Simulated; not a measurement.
# HgTe3: candidate structures

Which of 2 starting structures gives the lowest energy for HgTe3? Each is relaxed alike.

Method: DFT PBE, scalar-relativistic, plane waves, PAW.

### Step 1. The system as given

The structure is cubic, space group Fm-3m (No. 225). Conventional cell: a = 8.270 Å, b = 8.270 Å, c = 8.270 Å, α = 90.00°, β = 90.00°, γ = 90.00°. Hg (site symmetry m-3m) is surrounded by 8 Te at 3.58 Å. Te (site symmetry m-3m) has 8 Te at 3.58 Å as nearest neighbours. Te (site symmetry -43m) has 4 Hg at 3.58 Å and 4 Te at 3.58 Å as nearest neighbours.

Coordinates:

```cif
data_structure
_symmetry_space_group_name_H-M 'P 1'
_symmetry_Int_Tables_number 1
_cell_length_a 5.8475
_cell_length_b 5.8475
_cell_length_c 5.8475
_cell_angle_alpha 60.000
_cell_angle_beta 60.000
_cell_angle_gamma 60.000
_cell_volume 141.38
loop_
_atom_site_label
_atom_site_type_symbol
_atom_site_fract_x
_atom_site_fract_y
_atom_site_fract_z
_atom_site_occupancy
Hg1 Hg 0.00000 0.00000 0.00000 1
Te1 Te 0.50000 0.50000 0.50000 1
Te2 Te 0.25000 0.25000 0.25000 1
Te3 Te 0.75000 0.75000 0.75000 1
```

This is candidate A: BiF3 (D0_3) type (Fm-3m, No. 225).

### Step 2. Quick check of gap, pressure and forces (candidate A)

The input, input.yaml:

```yaml
crystal:
  lattice:
    - [0.0, 4.1348192361, 4.1348192361]
    - [4.1348192361, 0.0, 4.1348192361]
    - [4.1348192361, 4.1348192361, 0.0]
  atoms:
    - { symbol: Hg, position: [0.0, 0.0, 0.0] }
    - { symbol: Te, position: [0.5, 0.5, 0.5] }
    - { symbol: Te, position: [0.25, 0.25, 0.25] }
    - { symbol: Te, position: [0.75, 0.75, 0.75] }
basis:
  ecutwfc: 420
kpoints:
  mp_grid: { grid: [4, 4, 4] }
hamiltonian:
  xc: pbe
scf:
  occupations: { method: gaussian, width: 0.1 }
  lower_state_search: "off"
output:
  forces: true
  stress: true
  eigenvalues: true
```

Command:

```sh
$ dft run input.yaml --threads 1 --pin off --max-ram 2560MiB --backend cpu --events-out ev --progress --plain --runs-dir out
```

Log, shortened:

```text
Warning: RAYON_NUM_THREADS=1 ignored (pool sized by the plan → 1); use --threads N
[...]
Pseudopotentials: kind: paw
Pseudopotential: Hg, paw, valence charge 20, recommended cutoff 420 eV (normal), Hg.paw
Pseudopotential: Te, paw, valence charge 16, recommended cutoff 420 eV (normal), Te.paw
Functional definition: PBE
[...]
Crystal: 4 atoms, lattice volume = 141.384 Å³
Basis set: ecut = 420 eV, 2733 PW (Γ), exchange–correlation on 80×80×80 points (8 copies of the dense FFT grid, shifted against one another)
Bands: 41, of which v1, the nominal top of the filled ones, is band 34 counted from 1 (33 counted from 0)
Symmetry: 48 space group operations
Space group: Fm-3m (ITA 225), of the structure as read, at distance tolerance 5.2e-5 Å
[...]
SCF converged after 6 iterations
Free energy (F): -34751.499199 eV
[...]
E sigma→0 (E₀):  -34751.490736 eV
Entropy (-TS):   -0.016925 eV (-4.231 meV/atom)
Fermi energy:    7.802579 eV
[...]
--- Forces (eV/Å), atoms counted from 1 ---
  atom   1  Hg    -0.00000000     0.00000000    -0.00000000
  atom   2  Te     0.00000000    -0.00000000    -0.00000000
  atom   3  Te    -0.00000000    -0.00000000     0.00000000
  atom   4  Te     0.00000000    -0.00000000    -0.00000000
[...]
--- Stress (GPa, compression-positive) ---
       -5.732692       0.000000      -0.000000
        0.000000      -5.732692      -0.000000
        0.000000      -0.000000      -5.732692
  P = ⅓ Tr σ = -5.7327 GPa (-57.327 kbar)
--- Band table (eV; the first three rows and the last of 8) ---
[...]
```

It took 3.1 s on 1 thread of Intel Xeon Platinum 8259CL at 2.50GHz (Skylake/Cascade Lake), shared host; peak memory 0.45 GiB.

Read-out: pressure -5.7 GPa, largest force 0.00 eV/Å, gap on this mesh none (metal). Stress or forces are large, so a loose relaxation on a coarse mesh comes first.

### Step 3. A loose first relaxation (candidate A)

Edit input.yaml of step 2 so:

```diff
@@ -23 +23,6 @@
   eigenvalues: true
+relax:
+  adjacent_minimum: "off"
+  f_tol: 0.04
+  max_steps: 70
+  cell: { stress_tol: 0.4 }
```

Command:

```sh
$ dft run input.yaml --threads 1 --pin off --max-ram 2560MiB --backend cpu --events-out ev --progress --plain --runs-dir out
```

Log:

```text
Warning: RAYON_NUM_THREADS=1 ignored (pool sized by the plan → 1); use --threads N
Engine: dft, x86_64-unknown-linux-gnu
[... 4 set-up lines as earlier in the session ...]
  parameter kappa = 0.804
  parameter beta = 0.06672455060314922
  exchange = pbe_x(kappa = kappa, mu = beta*pi^2/3)
  correlation = pbe_c(beta = beta)
Crystal: 4 atoms, lattice volume = 141.384 Å³
Basis set: ecut = 420 eV, 2733 PW (Γ), exchange–correlation on 80×80×80 points (8 copies of the dense FFT grid, shifted against one another)
Bands: 41, of which v1, the nominal top of the filled ones, is band 34 counted from 1 (33 counted from 0)
[... 2 set-up lines as earlier in the session ...]
k-points: 8 of 64
Non-local potential: Hg, projectors of the file, l = 0: 3, l = 1: 2, l = 2: 2, l = 3: 1
Non-local potential: Te, projectors of the file, l = 0: 2, l = 1: 2, l = 2: 2, l = 3: 2
PAW form: soft (Blöchl's): semilocal exchange-correlation on the pseudo side does not see the compensation charge
PAW one-centre angular grid: Hg, 590 points (default); XC on 64 Gauss nodes
PAW one-centre angular grid: Te, 590 points (default); XC on 64 Gauss nodes
Initial density: superposition of atomic densities (neutral atoms: chi_scale 0, normalization atom), corrected by the library's trained network
Initial wavefunctions: pseudopotential atomic-orbital guess
Functional: x = pbe(κ = 0.804, μ = 0.2195149727645171), c = pbe(β = 0.06672455060314922)
SCF iter   1: F=—  HF=-34751.498939 eV  |F-HF|=—  |Δ(HF+E_count)|=         —  Δρ=1.36e-3  dr2=6.82e-3  ethr=1.77e-3  ⟨swp⟩=8.0  Hψ=1311  notcnv=0
preconditioner: auto → Resta (q_TF=auto, 2.415 Å⁻¹)  ε∞=5.3  [insulator: Δε(μ)=0.129 eV  Ē_g=8.239 eV  σ=0.100 eV  W_gap=0.51  n_scr=26 (ndim 8)  ℏωp=17.1 eV  f_vac=0.000  D(μ)=3.42/eV (n_scr^D=14)  ε∞_Penn≈5.3]
SCF iter   2: F=—  HF=-34751.499120 eV  |F-HF|=—  |Δ(HF+E_count)|=   1.81e-4  Δρ=7.11e-4  dr2=1.89e-3  ethr=1.00e-5  ⟨swp⟩=2.2  Hψ=475  notcnv=0
preconditioner: auto → Kerker (q_TF=auto, 2.415 Å⁻¹)  [metal: Δε(μ)=0.124 eV  Ē_g=8.247 eV  σ=0.100 eV  W_gap=0.50  n_scr=26 (ndim 8)  ℏωp=17.1 eV  f_vac=0.000  D(μ)=3.40/eV (n_scr^D=14)]
SCF iter   3: F=—  HF=-34751.499179 eV  |F-HF|=—  |Δ(HF+E_count)|=   5.92e-5  Δρ=1.08e-4  dr2=2.18e-5  ethr=2.78e-6  ⟨swp⟩=2.0  Hψ=374  notcnv=0
SCF iter   4: F=—  HF=-34751.499196 eV  |F-HF|=—  |Δ(HF+E_count)|=   1.74e-5  Δρ=5.66e-5  dr2=6.75e-6  ethr=3.21e-8  ⟨swp⟩=2.0  Hψ=561  notcnv=0
SCF iter   5: F=—  HF=-34751.499198 eV  |F-HF|=—  |Δ(HF+E_count)|=   2.19e-6  Δρ=1.54e-5  dr2=5.20e-7  ethr=9.93e-9  ⟨swp⟩=2.0  Hψ=441  notcnv=0
SCF iter   6: F=-34751.499199 eV  HF=-34751.499199 eV  |F-HF|=4.58e-8  |Δ(HF+E_count)|=   1.59e-7  Δρ=5.08e-6  dr2=2.59e-8  ethr=1.47e-10  ⟨swp⟩=9.5  Hψ=1404  notcnv=0
SCF 1 converged in 6 iterations: F = -34751.499199 eV  dr2 = 2.59e-8
relax step   1: F+E_penalty+E_count = -34751.49919868 eV  Δ(F+E_penalty+E_count) = +0.000e0 eV  max|allowed force component| = 2.024e-18 eV/Å  Δτ_max = 0.0000 Å  P = -5.733 GPa  Ω = 141.384 Å³  (6 SCF iters, dr2 threshold 1.00e-7 eV, accepted)
Crystal: 4 atoms, lattice volume = 121.698 Å³
Basis set: ecut = 420 eV, 2421 PW (Γ), exchange–correlation on 80×80×80 points (8 copies of the dense FFT grid, shifted against one another)
Initial density: handed on by an earlier stage of this run
Initial wavefunctions: those handed on with the density
iter 1 solved again at ethr=2.47e-5 eV; its pass at ethr=3.10e-3 eV (dr2=1.68e-2 eV) is discarded
SCF iter   1: F=—  HF=-34752.059720 eV  |F-HF|=—  |Δ(HF+E_count)|=         —  Δρ=2.66e-3  dr2=1.70e-2  ethr=2.47e-5  ⟨swp⟩=1.6  Hψ=1775  notcnv=0
preconditioner: auto → Resta (q_TF=auto, 2.476 Å⁻¹)  ε∞=5.4  [insulator: Δε(μ)=0.178 eV  Ē_g=8.743 eV  σ=0.100 eV  W_gap=0.56  n_scr=26 (ndim 8)  ℏωp=18.4 eV  f_vac=0.000  D(μ)=3.16/eV (n_scr^D=14)  ε∞_Penn≈5.4]
SCF iter   2: F=—  HF=-34752.057529 eV  |F-HF|=—  |Δ(HF+E_count)|=   2.19e-3  Δρ=1.28e-3  dr2=4.31e-3  ethr=2.47e-5  ⟨swp⟩=1.9  Hψ=355  notcnv=0
SCF iter   3: F=—  HF=-34752.057141 eV  |F-HF|=—  |Δ(HF+E_count)|=   3.88e-4  Δρ=3.24e-4  dr2=1.84e-4  ethr=6.34e-6  ⟨swp⟩=1.2  Hψ=331  notcnv=0
SCF iter   4: F=—  HF=-34752.057190 eV  |F-HF|=—  |Δ(HF+E_count)|=   4.90e-5  Δρ=8.70e-5  dr2=8.25e-6  ethr=2.70e-7  ⟨swp⟩=2.0  Hψ=432  notcnv=0
SCF iter   5: F=—  HF=-34752.057195 eV  |F-HF|=—  |Δ(HF+E_count)|=   5.48e-6  Δρ=2.83e-5  dr2=9.23e-7  ethr=1.21e-8  ⟨swp⟩=2.0  Hψ=450  notcnv=0
SCF iter   6: F=-34752.057195 eV  HF=-34752.057195 eV  |F-HF|=5.16e-8  |Δ(HF+E_count)|=   1.45e-7  Δρ=8.35e-6  dr2=8.62e-8  ethr=5.88e-10  ⟨swp⟩=6.2  Hψ=1265  notcnv=0
SCF 2 converged in 6 iterations: F = -34752.057195 eV  dr2 = 8.62e-8
relax step   2: F+E_penalty+E_count = -34752.05719489 eV  Δ(F+E_penalty+E_count) = -5.580e-1 eV  max|allowed force component| = 5.204e-18 eV/Å  Δτ_max = 0.0000 Å  P = -2.719 GPa  Ω = 121.698 Å³  energy of the carried Pulay correction = +3.351e-3 eV  (6 SCF iters, dr2 threshold 4.00e-7 eV, accepted)
Crystal: 4 atoms, lattice volume = 108.168 Å³
Basis set: ecut = 420 eV, 2085 PW (Γ), exchange–correlation on 80×80×80 points (8 copies of the dense FFT grid, shifted against one another)
iter 1 solved again at ethr=1.38e-5 eV; its pass at ethr=3.10e-3 eV (dr2=9.42e-3 eV) is discarded
SCF iter   1: F=—  HF=-34752.099459 eV  |F-HF|=—  |Δ(HF+E_count)|=         —  Δρ=2.39e-3  dr2=1.07e-2  ethr=1.38e-5  ⟨swp⟩=2.2  Hψ=1753  notcnv=0
preconditioner: auto → Kerker (q_TF=auto, 2.525 Å⁻¹)  [metal: Δε(μ)=0.040 eV  Ē_g=9.205 eV  σ=0.100 eV  W_gap=0.22  n_scr=26 (ndim 8)  ℏωp=19.6 eV  f_vac=0.000  D(μ)=4.72/eV (n_scr^D=50)]
SCF iter   2: F=—  HF=-34752.097640 eV  |F-HF|=—  |Δ(HF+E_count)|=   1.82e-3  Δρ=1.06e-3  dr2=2.06e-3  ethr=1.38e-5  ⟨swp⟩=2.0  Hψ=367  notcnv=0
SCF iter   3: F=—  HF=-34752.097338 eV  |F-HF|=—  |Δ(HF+E_count)|=   3.02e-4  Δρ=3.32e-4  dr2=9.31e-5  ethr=3.04e-6  ⟨swp⟩=2.0  Hψ=416  notcnv=0
SCF iter   4: F=—  HF=-34752.097388 eV  |F-HF|=—  |Δ(HF+E_count)|=   5.00e-5  Δρ=6.80e-5  dr2=4.64e-6  ethr=1.37e-7  ⟨swp⟩=2.0  Hψ=593  notcnv=0
SCF iter   5: F=-34752.097389 eV  HF=-34752.097389 eV  |F-HF|=1.17e-7  |Δ(HF+E_count)|=   1.23e-6  Δρ=1.90e-5  dr2=3.53e-7  ethr=5.88e-10  ⟨swp⟩=7.4  Hψ=1437  notcnv=0
SCF 3 converged in 5 iterations: F = -34752.097389 eV  dr2 = 3.53e-7
relax step   3: F+E_penalty+E_count = -34752.09738950 eV  Δ(F+E_penalty+E_count) = -4.019e-2 eV  max|allowed force component| = 1.662e-17 eV/Å  Δτ_max = 0.0000 Å  P = +2.443 GPa  Ω = 108.168 Å³  energy of the carried Pulay correction = +5.962e-3 eV  (5 SCF iters, dr2 threshold 4.00e-7 eV, accepted)
Crystal: 4 atoms, lattice volume = 112.770 Å³
Basis set: ecut = 420 eV, 2229 PW (Γ), exchange–correlation on 80×80×80 points (8 copies of the dense FFT grid, shifted against one another)
iter 1 solved again at ethr=1.90e-6 eV; its pass at ethr=3.10e-3 eV (dr2=1.29e-3 eV) is discarded
SCF iter   1: F=—  HF=-34752.134596 eV  |F-HF|=—  |Δ(HF+E_count)|=         —  Δρ=8.53e-4  dr2=1.37e-3  ethr=1.90e-6  ⟨swp⟩=1.6  Hψ=1800  notcnv=0
preconditioner: auto → Kerker (q_TF=auto, 2.508 Å⁻¹)  [metal: Δε(μ)=0.021 eV  Ē_g=9.065 eV  σ=0.100 eV  W_gap=0.12  n_scr=26 (ndim 8)  ℏωp=19.2 eV  f_vac=0.000  D(μ)=3.63/eV (n_scr^D=26)]
SCF iter   2: F=—  HF=-34752.134343 eV  |F-HF|=—  |Δ(HF+E_count)|=   2.53e-4  Δρ=3.86e-4  dr2=2.91e-4  ethr=1.90e-6  ⟨swp⟩=2.0  Hψ=375  notcnv=0
SCF iter   3: F=—  HF=-34752.134295 eV  |F-HF|=—  |Δ(HF+E_count)|=   4.74e-5  Δρ=1.23e-4  dr2=1.37e-5  ethr=4.28e-7  ⟨swp⟩=2.0  Hψ=417  notcnv=0
SCF iter   4: F=—  HF=-34752.134299 eV  |F-HF|=—  |Δ(HF+E_count)|=   3.96e-6  Δρ=2.33e-5  dr2=5.01e-7  ethr=2.02e-8  ⟨swp⟩=2.0  Hψ=593  notcnv=0
SCF iter   5: F=-34752.134299 eV  HF=-34752.134299 eV  |F-HF|=1.19e-8  |Δ(HF+E_count)|=   1.73e-7  Δρ=6.66e-6  dr2=4.41e-8  ethr=5.88e-10  ⟨swp⟩=7.5  Hψ=1351  notcnv=0
SCF 4 converged in 5 iterations: F = -34752.134299 eV  dr2 = 4.41e-8
relax step   4: F+E_penalty+E_count = -34752.13429932 eV  Δ(F+E_penalty+E_count) = -3.691e-2 eV  max|allowed force component| = 1.026e-17 eV/Å  Δτ_max = 0.0000 Å  P = +0.266 GPa  Ω = 112.770 Å³  energy of the carried Pulay correction = +5.043e-3 eV  (5 SCF iters, dr2 threshold 4.00e-7 eV, accepted)
Initial wavefunctions: pseudopotential atomic-orbital guess (no wavefunctions were taken with the density)
iter 1 solved again at ethr=3.80e-8 eV; its pass at ethr=3.10e-3 eV (dr2=2.59e-5 eV) is discarded
SCF iter   1: F=—  HF=-34752.129942 eV  |F-HF|=—  |Δ(HF+E_count)|=         —  Δρ=2.98e-4  dr2=1.49e-5  ethr=3.80e-8  ⟨swp⟩=4.2  Hψ=2297  notcnv=0
preconditioner: auto → Kerker (q_TF=auto, 2.508 Å⁻¹)  [metal: Δε(μ)=0.023 eV  Ē_g=9.054 eV  σ=0.100 eV  W_gap=0.13  n_scr=26 (ndim 8)  ℏωp=19.2 eV  f_vac=0.000  D(μ)=3.60/eV (n_scr^D=26)]
SCF iter   2: F=—  HF=-34752.129955 eV  |F-HF|=—  |Δ(HF+E_count)|=   1.24e-5  Δρ=1.53e-4  dr2=3.68e-6  ethr=2.19e-8  ⟨swp⟩=2.0  Hψ=544  notcnv=0
SCF iter   3: F=—  HF=-34752.129960 eV  |F-HF|=—  |Δ(HF+E_count)|=   5.21e-6  Δρ=2.70e-5  dr2=1.86e-7  ethr=5.42e-9  ⟨swp⟩=2.0  Hψ=592  notcnv=0
SCF iter   4: F=—  HF=-34752.129960 eV  |F-HF|=—  |Δ(HF+E_count)|=   1.80e-7  Δρ=1.91e-6  dr2=3.18e-9  ethr=2.73e-10  ⟨swp⟩=2.0  Hψ=448  notcnv=0
SCF iter   5: F=-34752.129960 eV  HF=-34752.129960 eV  |F-HF|=1.24e-10  |Δ(HF+E_count)|=  1.89e-10  Δρ=3.73e-7  dr2=2.01e-10  ethr=3.76e-12  ⟨swp⟩=6.0  Hψ=1265  notcnv=0
SCF 5 converged in 5 iterations: F = -34752.129960 eV  dr2 = 2.01e-10
relax step   5: F+E_penalty+E_count = -34752.12995996 eV  Δ(F+E_penalty+E_count) = +4.339e-3 eV  max|allowed force component| = 7.806e-18 eV/Å  Δτ_max = 0.0000 Å  P = +0.249 GPa  Ω = 112.770 Å³  stress off target by 2.49e-1 GPa  SCF on the basis re-selected at this cell (its energy is not comparable with the rows above)  (5 SCF iters)
basis re-selected at this cell: Δ(F+E_penalty+E_count) = +4.339e-3 eV, ΔP = -0.018 GPa vs the last step (what re-selecting the basis moved, of the pressure what is left beyond the Pulay correction that the steps carried, after the strain that the cell walked since its last selection, with what the two solves' SCF thresholds leave and, on support functions, any second-order correction that the steps lacked; it is no measure of the basis error at this ecutwfc). This SCF's stress stands 2.49e-1 GPa from its target on what of the cell is left free (relax.cell.stress_tol is 4.00e-1 GPa) and its largest allowed force component is 7.81e-18 eV/Å (relax.f_tol is 4.00e-2 eV/Å): within both
SCF converged after 5 iterations
Free energy (F): -34752.129960 eV
Harris-Foulkes:  -34752.129960 eV  (|F-HF|=1.24e-10)
Internal energy: -34752.111981 eV  (E = F + TS)
E sigma→0 (E₀):  -34752.120970 eV
Entropy (-TS):   -0.017979 eV (-4.495 meV/atom)
Fermi energy:    11.227519 eV
--- Per-component energies (eV) ---
  E_band       = -1116.628255
  E_kinetic    = 1143.956667
  E_local      = -5899.099899  (includes V_loc(G=0)·N_el)
  E_nonlocal   = -859.421554
  E_hartree    = 3325.972515
  E_xc         = -592.603896
  E_vxc        = -573.679352  (∫ρ·V_xc dr)
  E_paw        = -23930.439044  (= ΣΔE_a)
  E_vpaw       = -1580.330543  (= ΣTr[D̂ρ^β])
  E_aug_tail   = 0.000344  (compensation charges beyond the density's cutoff)
  E_ewald      = -7940.477114
  E_smearing   = -0.017979  (= −TS)
  E_closure    = -0.000000  (closes the sum)
  Σ components = -34752.129960   (vs F -34752.129960, Δ=0.00e0)
--- Forces (eV/Å), atoms counted from 1 ---
  atom   1  Hg    -0.00000000     0.00000000     0.00000000
  atom   2  Te     0.00000000     0.00000000    -0.00000000
  atom   3  Te     0.00000000     0.00000000     0.00000000
  atom   4  Te    -0.00000000    -0.00000000    -0.00000000
  max |Σ_I F_I| component: 3.47e-18 eV/Å
--- Stress (GPa, compression-positive) ---
        0.248584      -0.000000      -0.000000
       -0.000000       0.248584      -0.000000
       -0.000000      -0.000000       0.248584
  P = ⅓ Tr σ = 0.2486 GPa (2.486 kbar)
--- Band table (eV; the first three rows and the last of 8) ---
  k-point 0: bands = ["-103.0068", "-51.4536", "-51.4536", "-51.4536", "-25.9685", "-25.9685", "-25.9643", "-25.9643", "-25.9643", "-25.7880", "-25.7880", "-25.7826", "-25.7826", "-25.7826", "-25.7784", "-25.7784", "-25.7782", "-25.7782", "-25.7782", "-1.8983", "1.2735", "2.1520", "4.7685", "4.7685", "4.7685", "5.0792", "5.0792", "8.2855", "8.2855", "8.2855", "8.8891", "8.8891", "8.8891", "9.4550", "10.8505", "10.8505", "10.8505", "15.5960", "15.5960", "17.5169", "17.5169"]
  k-point 1: bands = ["-103.0068", "-51.4536", "-51.4536", "-51.4536", "-25.9684", "-25.9684", "-25.9645", "-25.9645", "-25.9640", "-25.7867", "-25.7867", "-25.7819", "-25.7819", "-25.7815", "-25.7799", "-25.7799", "-25.7795", "-25.7786", "-25.7786", "-1.5238", "0.8592", "1.6985", "4.8032", "4.8032", "5.0476", "5.0476", "5.0645", "7.1580", "7.9213", "7.9213", "8.7094", "8.9547", "8.9547", "10.9323", "11.3399", "11.3399", "12.7427", "16.0008", "16.1976", "16.1976", "17.4180"]
  k-point 2: bands = ["-103.0068", "-51.4536", "-51.4535", "-51.4535", "-25.9683", "-25.9683", "-25.9646", "-25.9646", "-25.9637", "-25.7835", "-25.7835", "-25.7833", "-25.7833", "-25.7811", "-25.7811", "-25.7810", "-25.7803", "-25.7792", "-25.7792", "-0.7873", "-0.0101", "1.4032", "4.8006", "4.8006", "5.0600", "5.0600", "5.1414", "6.6382", "7.7918", "7.7918", "8.6542", "8.6542", "10.0563", "10.6952", "12.4283", "12.4283", "13.2236", "15.0977", "15.0977", "17.8207", "19.3963"]
  k-point 7: bands = ["-103.0068", "-51.4536", "-51.4536", "-51.4536", "-25.9682", "-25.9681", "-25.9649", "-25.9641", "-25.9641", "-25.7862", "-25.7862", "-25.7819", "-25.7818", "-25.7807", "-25.7807", "-25.7802", "-25.7799", "-25.7799", "-25.7781", "-0.0029", "0.1824", "0.1824", "4.8305", "4.9983", "5.0848", "5.0848", "5.1438", "5.3999", "7.8081", "7.8081", "8.4499", "9.3825", "11.2179", "11.6200", "12.1755", "12.1755", "13.6092", "16.2162", "16.2434", "16.2434", "18.9611"]
--- Relaxed structure (4 steps of the walk, 4 accepted, 1 SCFs on fresh bases) ---
  F+E_penalty+E_count = -34752.12995996 eV   max|allowed force component| = 7.806e-18 eV/Å   (the final SCF, on the basis selected at the relaxed cell)
  cell:  # Å, volume = 112.7696 Å³
    - [-2.038149158120199e-33, 3.834605388643638, 3.834605388643638]
    - [3.834605388643638, 9.434403229277867e-34, 3.834605388643638]
    - [3.834605388643638, 3.834605388643638, 1.4657156113376222e-33]
  atoms:
    - { symbol: Hg, position: [7.960164627189044e-36, -4.1089611694632975e-36, -8.50600448733915e-36] }
    - { symbol: Te, position: [0.5, 0.5, 0.5] }
    - { symbol: Te, position: [0.25, 0.25, 0.25] }
    - { symbol: Te, position: [0.7500000000000001, 0.7500000000000001, 0.7500000000000001] }
```

Wall time 17 s (1 thread of Intel Xeon Platinum 8259CL at 2.50GHz (Skylake/Cascade Lake), shared host); peak memory 0.47 GiB.

Relaxation path:

```
step  energy from step 1 (eV/cell)  largest force component (eV/Å)  pressure (GPa)  volume (Å³)
   1                        0.0000                          0.0000           -5.73       141.38
   2                       -0.5580                          0.0000           -2.72       121.70
   3                       -0.5982                          0.0000            2.44       108.17
   4                       -0.6351                          0.0000            0.27       112.77
   5                       -0.6308                          0.0000            0.25       112.77
```

Step 1 is the start. Step 5 repeats the geometry before it on a plane-wave basis chosen anew for that cell, so its energy need not be comparable with the rows above.

Lengths and angles in the start's conventional setting:

|  | before | after | change |
| --- | --- | --- | --- |
| a (Å) | 8.270 | 7.669 | -7.3 % |
| b (Å) | 8.270 | 7.669 | -7.3 % |
| c (Å) | 8.270 | 7.669 | -7.3 % |
| volume (Å³/atom) | 35.35 | 28.19 | -20.2 % |
| shortest distance (Å) | 3.581 | 3.321 | -7.3 % |
| space group (0.01 Å) | Fm-3m | Fm-3m | same |

Forces and stress were held to the start's 48 operations: a distortion of lower symmetry was not tested.

### Step 4. The relaxation (candidate A)

The input, input.yaml:

```yaml
crystal:
  lattice:
    - [0.0, 3.8346053886, 3.8346053886]
    - [3.8346053886, 0.0, 3.8346053886]
    - [3.8346053886, 3.8346053886, 0.0]
  atoms:
    - { symbol: Hg, position: [0.0, 0.0, 0.0] }
    - { symbol: Te, position: [0.5, 0.5, 0.5] }
    - { symbol: Te, position: [0.25, 0.25, 0.25] }
    - { symbol: Te, position: [0.75, 0.75, 0.75] }
basis:
  ecutwfc: 420
kpoints:
  mp_grid: { grid: [10, 10, 10] }
hamiltonian:
  xc: pbe
scf:
  occupations: { method: gaussian, width: 0.1 }
output:
  forces: true
  stress: true
  eigenvalues: true
relax:
  adjacent_minimum: "off"
  f_tol: 0.01
  max_steps: 80
  cell: { stress_tol: 0.05 }
```

Command:

```sh
$ dft run input.yaml --threads 1 --pin off --max-ram 2560MiB --backend cpu --events-out ev --progress --plain --runs-dir out
```

Log, shortened:

```text
Warning: RAYON_NUM_THREADS=1 ignored (pool sized by the plan → 1); use --threads N
[...]
[... 4 set-up lines as earlier in the session ...]
[...]
Crystal: 4 atoms, lattice volume = 112.770 Å³
[...]
  cell:  # Å, volume = 112.2061 Å³
    - [2.038148813158236e-34, 3.828207170839362, 3.828207170839362]
    - [3.828207170839362, 5.09537203289559e-35, 3.828207170839362]
    - [3.828207170839362, 3.828207170839362, 5.09537203289559e-35]
  atoms:
    - { symbol: Hg, position: [2.844774486590265e-35, -2.2823593007356377e-35, -2.0338502651254538e-35] }
    - { symbol: Te, position: [0.5, 0.5, 0.5] }
    - { symbol: Te, position: [0.25, 0.25, 0.25] }
    - { symbol: Te, position: [0.7500000000000001, 0.7500000000000001, 0.7500000000000001] }
```

Run time: 40 s. Hardware: 1 thread of Intel Xeon Platinum 8259CL at 2.50GHz (Skylake/Cascade Lake), shared host; peak memory 0.56 GiB.

Step by step:

```
step  E - E(step 1) (eV/cell)  largest force component (eV/Å)  pressure (GPa)  volume (Å³)
   1                   0.0000                          0.0000           -0.20       112.77
   2                  -0.0004                          0.0000            0.04       112.21
   3                  -0.0003                          0.0000            0.04       112.21
```

Step 1 is the start. Step 3 repeats the geometry before it on a plane-wave basis chosen anew for that cell, so its energy need not be comparable with the rows above.

Lengths and angles in the start's conventional setting:

|  | before | after | change |
| --- | --- | --- | --- |
| a (Å) | 7.669 | 7.656 | -0.2 % |
| b (Å) | 7.669 | 7.656 | -0.2 % |
| c (Å) | 7.669 | 7.656 | -0.2 % |
| volume (Å³/atom) | 28.19 | 28.05 | -0.5 % |
| shortest distance (Å) | 3.321 | 3.315 | -0.2 % |
| space group (0.01 Å) | Fm-3m | Fm-3m | same |

Forces and stress were held to the start's 48 operations: a distortion of lower symmetry was not tested.

(Part 1 of 2 ends here.)
